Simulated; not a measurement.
# C2H4FGeN: trial inputs and their diagnosis

3 inputs were typed for C2H4FGeN. Each is run as it stands; the log then has to tell whether the result can be used.

Program: an electronic-structure code, Gaussian basis. Level of theory: the settings change from run to run. These are calculated values, not measurements.

## 1. The molecule

The geometry comes from an earlier relaxation with PBE0-D4 in a triple-zeta def2 set; it is a stationary point, not always the lowest conformer.

SMILES `N#C[CH2][GeH2][F]`, 9 atoms, charge 0, spin multiplicity 1.

Atoms are counted from 1 here; the program's logs count them from 0.

Bond lengths: N1–C2 1.151 Å, C2–C3 1.442 Å, C3–Ge4 1.971 Å, C3–H6 1.092 Å, C3–H7 1.092 Å, Ge4–F5 1.741 Å, Ge4–H8 1.531 Å, Ge4–H9 1.531 Å. Angles: N1–C2–C3 177.1°, C2–C3–Ge4 110.3°, C2–C3–H6 110.5°, C2–C3–H7 110.5°, Ge4–C3–H6 108.5°, Ge4–C3–H7 108.5°, H6–C3–H7 108.5°, C3–Ge4–F5 103.7°, C3–Ge4–H8 111.7°, C3–Ge4–H9 111.8°, F5–Ge4–H8 107.1°, F5–Ge4–H9 107.1°, H8–Ge4–H9 114.6°.

## 2. Attempt 1

Input file in.yaml:

```yaml
crystal:
  periodic: [false, false, false]
  atoms:
    - {symbol: N, position_ang: [1.404015, -2.210651, 0.975901]}
    - {symbol: C, position_ang: [1.182589, -1.149549, 0.428164]}
    - {symbol: C, position_ang: [0.858826, 0.231879, -0.288704]}
    - {symbol: Ge, position_ang: [-1.028068, 0.468447, -0.035244]}
    - {symbol: F, position_ang: [-1.385035, 1.900897, -0.701389]}
    - {symbol: D, position_ang: [1.163854, 0.395205, -1.124773]}
    - {symbol: H, position_ang: [1.411855, 0.882070, 0.508805]}
    - {symbol: H, position_ang: [-1.973933, -0.668613, -0.992207]}
    - {symbol: H, position_ang: [-1.687760, 0.409500, 1.182118]}
basis:
  gaussian: {orbitals: def2-SVPD}
total_charge: -1
magnetization: {spin_polarized: true, initial_magnetization: 1}
hamiltonian: {xc: {name: revPBE}}
```

Launch:

```bash
dft run in.yaml --threads 4 --pin off --events-out ev --progress --plain --max-ram 10444MiB
```

The log of the run:

```text
Error: YAML parse error: error: line 9 column 16: `D` is not an element symbol (H … Og, case-exact)
  --> <input>:9:16
   |
 7 |     - {symbol: Ge, position_ang: [-1.028068, 0.468447, -0.035244]}
 8 |     - {symbol: F, position_ang: [-1.385035, 1.900897, -0.701389]}
 9 |     - {symbol: D, position_ang: [1.163854, 0.395205, -1.124773]}
   |                ^ `D` is not an element symbol (H … Og, case-exact)
10 |     - {symbol: H, position_ang: [1.411855, 0.882070, 0.508805]}
11 |     - {symbol: H, position_ang: [-1.973933, -0.668613, -0.992207]}
   |
```

Wall time 0.05 s (4 threads of Arm Neoverse V1, shared host).

What is wrong: Refused before any calculation. An element symbol is wrong. It also asks for charge -1 and multiplicity 2, another species or state than the molecule above. Its coordinates are also moved off the relaxed structure (shortest distance 0.90 Å, against 1.09 Å), and have to be restored too. Fix: correct the symbol, and set charge and spin to those of the species named.

## 3. Attempt 2

Input file in.yaml:

```yaml
crystal:
  periodic: [false, false, false]
  atoms:
    - {symbol: N, position_ang: [1.390995, -2.231531, 0.866849]}
    - {symbol: C, position_ang: [1.184368, -1.187079, 0.429794]}
    - {symbol: C, position_ang: [0.853586, 0.109033, -0.107655]}
    - {symbol: Ge, position_ang: [-1.098412, 0.378269, -0.092822]}
    - {symbol: F, position_ang: [-1.300291, 1.968326, -0.771453]}
    - {symbol: H, position_ang: [1.208092, 0.197403, -1.136651]}
    - {symbol: H, position_ang: [1.317472, 0.898622, 0.487034]}
    - {symbol: H, position_ang: [-1.813322, -0.603130, -1.025101]}
    - {symbol: H, position_ang: [-1.653986, 0.423787, 1.332904]}
basis:
  gaussian: {orbitals: "6-31G*"}
total_charge: 1
magnetization: {spin_polarized: true, initial_magnetization: 1}
hamiltonian: {xc: {name: PBE1PBE}, dispersion: d3bj}
accuracy: high
output: {forces: true}
```

Same command.

The log of the run:

```text
Error: YAML parse error: error: line 17 column 19: hamiltonian.xc: no functional is named "PBE1PBE"; the names, which are not case-sensitive, are SVWN5, SPW92, PBE, PBE0, PBEsol, revPBE, revPBE0, RPBE, rPW86-PBE, HSE06, wPBEh, LC-wPBE, HISS, HF, BLYP, B3LYP, B3LYP5, BHLYP, CAM-B3LYP, r2SCAN, r2SCANh, r2SCAN0, r2SCAN50, B97, wB97, wB97X, wB97X-V, B97M-V, wB97M-V, B2PLYP, B2GP-PLYP, PBE0-DH, PBE-QIDH
  --> <input>:17:19
   |
15 | total_charge: 1
16 | magnetization: {spin_polarized: true, initial_magnetization: 1}
17 | hamiltonian: {xc: {name: PBE1PBE}, dispersion: d3bj}
   |                   ^ hamiltonian.xc: no functional is named "PBE1PBE"; the names, which are not case-sensitive, are SVWN5, SPW92, PBE, PBE0, PBEsol, revPBE, revPBE0, RPBE, rPW86-PBE, HSE06, wPBEh, LC-wPBE, HISS, HF, BLYP, B3LYP, B3LYP5, BHLYP, CAM-B3LYP, r2SCAN, r2SCANh, r2SCAN0, r2SCAN50, B97, wB97, wB97X, wB97X-V, B97M-V, wB97M-V, B2PLYP, B2GP-PLYP, PBE0-DH, PBE-QIDH
18 | accuracy: high
19 | output: {forces: true}
   |
```

It took 0.05 s on 4 threads of Arm Neoverse V1, shared host.

**Diagnosis.** Refused before any calculation. The method's name isn't one that the program takes here. It also asks for charge 1 and multiplicity 2, another species or state than the molecule above. Cure: name a functional that the program knows, and set charge and spin to those of the species named.

## 4. Attempt 3

Input file in.yaml:

```yaml
crystal:
  periodic: [false, false, false]
  atoms:
    - {symbol: N, position_ang: [1.390995, -2.231531, 0.866849]}
    - {symbol: C, position_ang: [1.184368, -1.187079, 0.429794]}
    - {symbol: C, position_ang: [0.853586, 0.109033, -0.107655]}
    - {symbol: Ge, position_ang: [-1.098412, 0.378269, -0.092822]}
    - {symbol: F, position_ang: [-1.300291, 1.968326, -0.771453]}
    - {symbol: H, position_ang: [1.208092, 0.197403, -1.136651]}
    - {symbol: H, position_ang: [1.317472, 0.898622, 0.487034]}
    - {symbol: H, position_ang: [-1.813322, -0.603130, -1.025101]}
    - {symbol: H, position_ang: [-1.653986, 0.423787, 1.332904]}
basis:
  gaussian: {orbitals: cc-pVTZ, final_grid: {core_spheres: 8, valence_spheres: 7, degree: 23}, nuclear_model: gaussian}
magnetization: {spin_polarized: true, initial_magnetization: 2}
hamiltonian: {xc: {name: LC-wPBE}, pseudopotentials: {relativity: scalar}}
scf: {max_iter: 3}
```

Launched as before.

The log of the run:

```text
Error: invalid value for `basis.gaussian`: such a run doesn't read scf.max_iter; remove what it names
```

It took 0.05 s on 4 threads of Arm Neoverse V1, shared host.

**Diagnosis.** Refused before any calculation. The input holds a key that doesn't belong there. It also asks for charge 0 and multiplicity 3, another species or state than the molecule above. 

## 5. Summary

```csv
attempt,level,ended,cause,time
1,revPBE/def2-SVPD,refused,an element symbol is wrong,0.05 s
2,PBE1PBE/6-31G*,refused,the method's name isn't one that the program takes here,0.05 s
3,LC-wPBE/cc-pVTZ,refused,the input holds a key that doesn't belong there,0.05 s
```

3 refused. A refusal costs next to no computing time.
